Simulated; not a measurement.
# As: the cost of one run

Program: an electronic-structure code. Level of theory: DFT PBE, scalar-relativistic, plane waves, PAW. These are calculated values, not measurements.

## (1) The system as given

Symmetry: Fmmm, No. 69, orthorhombic system. The conventional cell has a = 4.712 Å, b = 4.830 Å, c = 8.247 Å, α = 90.00°, β = 90.00°, γ = 90.00°. As (site symmetry mmm) has 4 As at 2.37 Å as nearest neighbours. As (site symmetry 2/m) is surrounded by 6 As at 2.36 to 2.42 Å.

Structure file:

```cif
data_structure
_symmetry_space_group_name_H-M 'Fmmm'
_symmetry_Int_Tables_number 69
_cell_length_a 4.7115
_cell_length_b 4.8304
_cell_length_c 8.2471
_cell_angle_alpha 90.000
_cell_angle_beta 90.000
_cell_angle_gamma 90.000
_cell_volume 187.69
loop_
_atom_site_label
_atom_site_type_symbol
_atom_site_symmetry_multiplicity
_atom_site_Wyckoff_symbol
_atom_site_fract_x
_atom_site_fract_y
_atom_site_fract_z
_atom_site_occupancy
As1 As 4 b 0.50000 0.00000 0.00000 1
As2 As 8 d 0.25000 0.00000 0.25000 1
```

Recipe of the guess: 4-, 6-connected net of one element (Fmmm, No. 69). Its size is a rough estimate.

## (2) Probe: one point on a coarse mesh

Input file input.yaml:

```yaml
crystal:
  lattice:
    - [0.0, 2.41519661, 4.12354419]
    - [2.35577346, 0.0, 4.12354419]
    - [2.35577346, 2.41519661, 0.0]
  atoms:
    - { symbol: As, position: [0.5, 0.5, 0.5] }
    - { symbol: As, position: [0.0, 0.5, 0.0] }
    - { symbol: As, position: [0.5, 0.0, 0.5] }
basis:
  ecutwfc: 420
kpoints:
  mp_grid: { grid: [6, 6, 6] }
hamiltonian:
  xc: pbe
scf:
  occupations: { method: gaussian, width: 0.1 }
  lower_state_search: "off"
output:
  forces: true
  stress: true
  eigenvalues: true
```

Command:

```bash
$ dft run input.yaml --threads 1 --pin off --max-ram 2560MiB --backend cpu --events-out ev --progress --plain --runs-dir out
```

What time and memory should one allow on 1 thread of Intel Xeon 6975P-C (Granite Rapids), shared host?

About 1.9 s, with a peak of 0.38 GiB.
